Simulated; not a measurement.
A first try at a geometry optimisation of AlBFH3O, SMILES [BH2][Al]([OH])[F], using the program through its Python package.

The script, `albfh3o_opt.py`:
```python
import itertools

import dft as az
from ase import Atoms
from ase.data import atomic_numbers, covalent_radii
import numpy as np
import pandas as pd

atoms = Atoms(["B", "Al", "O", "F", "H", "H", "H"], positions=[
    [-1.1219, 0.8051, 0.1332],
    [0.3882, -0.366, -0.471],
    [1.905, -0.4108, 0.5025],
    [0.309, -1.3661, -1.9538],
    [-2.1646, 0.8734, -0.5299],
    [-1.0674, 1.5283, 1.0923],
    [-1.0219, 0.8051, 0.1332],
])
mol = az.Crystal.molecule_from_ase(atoms)

base = (
    mol.calculation()
    .basis(gaussian="cc-pVDZ")
    .functional("pbe")
)
symbols = [site.symbol for site in mol.cartesian_sites]
start = np.array([site.position_ang for site in mol.cartesian_sites], dtype=float)
def progress(event):
    if event["event"] == "relax_step":
        row = event["data"]
        print(f"step {row['step']:3d}  E = {row['lagrangian_ev']:.6f} eV  largest force component {row['allowed_force_max_ev_ang']:.4f} eV/A")


report = base.relax(force_tolerance=0.02, max_steps=30).session().plan().execute(on_event=progress).report
end = np.array(report["positions_ang"])

for key in ("converged", "free_energy_ev", "reference_energy_ev", "n_frozen", "n_occupied", "n_virtual"):
    print(f"{key:22s} {report[key]}")

radius = [covalent_radii[atomic_numbers[s]] for s in symbols]
span = lambda where, i, j: np.linalg.norm(where[i] - where[j])
bonded = [(i, j) for i, j in itertools.combinations(range(len(symbols)), 2) if min(span(start, i, j), span(end, i, j)) < 1.2 * (radius[i] + radius[j])]
print("pair        before    after (A)")
for i, j in bonded:
    print(f"{symbols[i]}{i}-{symbols[j]}{j}".ljust(10), f"{span(start, i, j):8.4f} {span(end, i, j):8.4f}")
for first, second in list(itertools.combinations(bonded, 2)):
    shared = set(first) & set(second)
    if shared and symbols[(j := shared.pop())] != "H":
        i, k = sorted((set(first) | set(second)) - {j})
        u, v = end[i] - end[j], end[k] - end[j]
        angle = np.degrees(np.arccos(np.clip(u @ v / np.linalg.norm(u) / np.linalg.norm(v), -1, 1)))
        print(f"final angle {symbols[i]}{i}-{symbols[j]}{j}-{symbols[k]}{k}: {angle:.2f} deg")

charges = report["charge_distribution"]
table = pd.DataFrame({"atom": symbols, "mulliken": charges["mulliken_charges_e"], "lowdin": charges["lowdin_charges_e"]})
print(table.round(3).to_string())
print("dipole (e A):", np.round(charges["dipole_moment_e_ang"], 4) + 0.0)
with open("albfh3o_opt.xyz", "w") as handle:
    handle.write(f"{len(symbols)}\nrelaxed AlBFH3O\n")
    handle.writelines(f"{s:2s} {x:11.6f} {y:11.6f} {z:11.6f}\n" for s, (x, y, z) in zip(symbols, end))
```

```console
$ python albfh3o_opt.py
step   1  E = -11612.936674 eV  largest force component 6320.7649 eV/A
step   2  E = -12045.498245 eV  largest force component 161.3573 eV/A
step   3  E = -12047.347575 eV  largest force component 152.2183 eV/A
step   4  E = -12056.577408 eV  largest force component 105.6005 eV/A
step   5  E = -12067.201968 eV  largest force component 48.7611 eV/A
step   6  E = -12072.600961 eV  largest force component 20.0374 eV/A
step   7  E = -12075.110743 eV  largest force component 7.4710 eV/A
step   8  E = -12075.782852 eV  largest force component 2.5324 eV/A
step   9  E = -12075.996731 eV  largest force component 1.8735 eV/A
step  10  E = -12076.263536 eV  largest force component 1.9542 eV/A
step  11  E = -12076.553697 eV  largest force component 1.6449 eV/A
step  12  E = -12076.898020 eV  largest force component 1.0746 eV/A
step  13  E = -12077.287401 eV  largest force component 1.1891 eV/A
step  14  E = -12077.686011 eV  largest force component 1.3429 eV/A
step  15  E = -12078.059478 eV  largest force component 1.0582 eV/A
step  16  E = -12078.181562 eV  largest force component 0.5684 eV/A
step  17  E = -12078.264240 eV  largest force component 0.6207 eV/A
step  18  E = -12078.426335 eV  largest force component 0.6865 eV/A
step  19  E = -12078.673443 eV  largest force component 0.8835 eV/A
step  20  E = -12078.905978 eV  largest force component 1.0059 eV/A
step  21  E = -12079.129657 eV  largest force component 0.9184 eV/A
step  22  E = -12079.318316 eV  largest force component 0.5825 eV/A
step  23  E = -12079.443011 eV  largest force component 1.5851 eV/A
step  24  E = -12079.610002 eV  largest force component 0.3991 eV/A
step  25  E = -12079.721269 eV  largest force component 0.2672 eV/A
step  26  E = -12079.784125 eV  largest force component 0.5061 eV/A
step  27  E = -12079.784589 eV  largest force component 1.2539 eV/A
step  28  E = -12079.827642 eV  largest force component 0.3557 eV/A
step  29  E = -12079.858733 eV  largest force component 0.0616 eV/A
step  30  E = -12079.862969 eV  largest force component 0.0581 eV/A
Traceback (most recent call last):
  File "albfh3o_opt.py", line 33, in <module>
    report = base.relax(force_tolerance=0.02, max_steps=30).session().plan().execute(on_event=progress).report
             ~~~~~~~~~~~~~~~~~~~~~~~~~~~~~~~~~~~~~~~~~~~~~~~~~~~~~~~~~~~~~~~~~~~~~~~^^^^^^^^^^^^^^^^^^^
dft.NonConvergedError: geometry relaxation did not converge after 30 steps: max|allowed force component| = 5.81e-2 eV/Å (threshold 2.0e-2). Raise `relax.max_steps` over both its present limit and 30, loosen `relax.f_tol`, or start from a geometry closer to equilibrium. Where this run's directory can be resumed (`checkpoint.write`), a resume goes on for up to `relax.max_steps` more
```

Find the fault and give the corrected script.

The fault: two atoms almost overlap. The cap on steps that the faulty run carried goes too. The correction:

The script, `albfh3o_opt.py`:
```python
import itertools

import dft as az
from ase import Atoms
from ase.data import atomic_numbers, covalent_radii
import numpy as np
import pandas as pd

atoms = Atoms(["B", "Al", "O", "F", "H", "H", "H"], positions=[
    [-1.1219, 0.8051, 0.1332],
    [0.3882, -0.366, -0.471],
    [1.905, -0.4108, 0.5025],
    [0.309, -1.3661, -1.9538],
    [-2.1646, 0.8734, -0.5299],
    [-1.0674, 1.5283, 1.0923],
    [1.8131, -1.132, 1.181],
])
mol = az.Crystal.molecule_from_ase(atoms)

base = (
    mol.calculation()
    .basis(gaussian="cc-pVDZ")
    .functional("pbe")
)
symbols = [site.symbol for site in mol.cartesian_sites]
start = np.array([site.position_ang for site in mol.cartesian_sites], dtype=float)
def progress(event):
    if event["event"] == "relax_step":
        row = event["data"]
        print(f"step {row['step']:3d}  E = {row['lagrangian_ev']:.6f} eV  largest force component {row['allowed_force_max_ev_ang']:.4f} eV/A")


report = base.relax(force_tolerance=0.02).session().plan().execute(on_event=progress).report
end = np.array(report["positions_ang"])

for key in ("converged", "free_energy_ev", "reference_energy_ev", "n_frozen", "n_occupied", "n_virtual"):
    print(f"{key:22s} {report[key]}")

radius = [covalent_radii[atomic_numbers[s]] for s in symbols]
span = lambda where, i, j: np.linalg.norm(where[i] - where[j])
bonded = [(i, j) for i, j in itertools.combinations(range(len(symbols)), 2) if min(span(start, i, j), span(end, i, j)) < 1.2 * (radius[i] + radius[j])]
print("pair        before    after (A)")
for i, j in bonded:
    print(f"{symbols[i]}{i}-{symbols[j]}{j}".ljust(10), f"{span(start, i, j):8.4f} {span(end, i, j):8.4f}")
for first, second in list(itertools.combinations(bonded, 2)):
    shared = set(first) & set(second)
    if shared and symbols[(j := shared.pop())] != "H":
        i, k = sorted((set(first) | set(second)) - {j})
        u, v = end[i] - end[j], end[k] - end[j]
        angle = np.degrees(np.arccos(np.clip(u @ v / np.linalg.norm(u) / np.linalg.norm(v), -1, 1)))
        print(f"final angle {symbols[i]}{i}-{symbols[j]}{j}-{symbols[k]}{k}: {angle:.2f} deg")

charges = report["charge_distribution"]
table = pd.DataFrame({"atom": symbols, "mulliken": charges["mulliken_charges_e"], "lowdin": charges["lowdin_charges_e"]})
print(table.round(3).to_string())
print("dipole (e A):", np.round(charges["dipole_moment_e_ang"], 4) + 0.0)
with open("albfh3o_opt.xyz", "w") as handle:
    handle.write(f"{len(symbols)}\nrelaxed AlBFH3O\n")
    handle.writelines(f"{s:2s} {x:11.6f} {y:11.6f} {z:11.6f}\n" for s, (x, y, z) in zip(symbols, end))
```

After the fix:

```console
$ python albfh3o_opt.py
step   1  E = -12077.668704 eV  largest force component 2.0763 eV/A
step   2  E = -12077.883699 eV  largest force component 0.9578 eV/A
step   3  E = -12077.959868 eV  largest force component 0.6542 eV/A
step   4  E = -12078.011244 eV  largest force component 1.1056 eV/A
step   5  E = -12077.909180 eV  largest force component 3.1789 eV/A
step   6  E = -12078.090182 eV  largest force component 0.5081 eV/A
step   7  E = -12078.134519 eV  largest force component 0.5437 eV/A
step   8  E = -12078.179793 eV  largest force component 0.3083 eV/A
step   9  E = -12078.196172 eV  largest force component 0.1299 eV/A
step  10  E = -12078.173499 eV  largest force component 0.7022 eV/A
step  11  E = -12078.204053 eV  largest force component 0.0892 eV/A
step  12  E = -12078.209936 eV  largest force component 0.1115 eV/A
step  13  E = -12078.210565 eV  largest force component 0.3380 eV/A
step  14  E = -12078.225902 eV  largest force component 0.0672 eV/A
step  15  E = -12078.226892 eV  largest force component 0.1958 eV/A
step  16  E = -12078.226209 eV  largest force component 0.1404 eV/A
step  17  E = -12078.228769 eV  largest force component 0.0568 eV/A
step  18  E = -12078.230354 eV  largest force component 0.0058 eV/A
step  19  E = -12078.229574 eV  largest force component 0.1553 eV/A
step  20  E = -12078.230866 eV  largest force component 0.0387 eV/A
step  21  E = -12078.230949 eV  largest force component 0.0424 eV/A
step  22  E = -12078.231038 eV  largest force component 0.0223 eV/A
step  23  E = -12078.231080 eV  largest force component 0.0109 eV/A
converged              True
free_energy_ev         -12078.231124916892
reference_energy_ev    -12078.231124916892
n_frozen               0
n_occupied             [19, 19]
n_virtual              [56, 56]
pair        before    after (A)
B0-Al1       2.0042   2.1194
B0-H4        1.2376   1.2168
B0-H5        1.2024   1.2168
Al1-O2       1.8029   1.7400
Al1-F3       1.7903   1.7138
O2-H6        0.9945   0.9745
final angle Al1-B0-H4: 121.89 deg
final angle Al1-B0-H5: 121.97 deg
final angle B0-Al1-O2: 120.37 deg
final angle B0-Al1-F3: 120.13 deg
final angle H4-B0-H5: 116.13 deg
final angle O2-Al1-F3: 119.50 deg
final angle Al1-O2-H6: 120.36 deg
  atom  mulliken  lowdin
0    B    -0.124  -0.025
1   Al     0.610  -0.248
2    O    -0.364   0.195
3    F    -0.335   0.068
4    H     0.021   0.015
5    H     0.021   0.015
6    H     0.170  -0.019
dipole (e A): [0.0003 0.0142 0.1447]
```

It writes `albfh3o_opt.xyz`:
```text
7
relaxed AlBFH3O
B    -1.242071    0.910267    0.087602
Al    0.416844   -0.340576   -0.330808
O     1.421473   -0.931038    0.961335
F     0.778040   -0.778335   -1.947940
H    -2.353967    0.458091    0.287335
H    -1.141244    2.122243    0.127754
H     2.182326   -1.508753    0.769023
```

Caveats:
- Total energies depend on the basis set; only differences at equal settings carry meaning.
- The end point is the stationary point reached from this start; no frequency run checks that it is a minimum, and the basis set is modest.
- The Löwdin charges here are taken after orthogonalising the functions within each atom; they differ from plain Löwdin charges, and their signs can be unphysical.
- Wall time of the script: 53 s on 1 thread of Arm Neoverse V1, with other jobs on the host, peak memory 0.27 GiB.
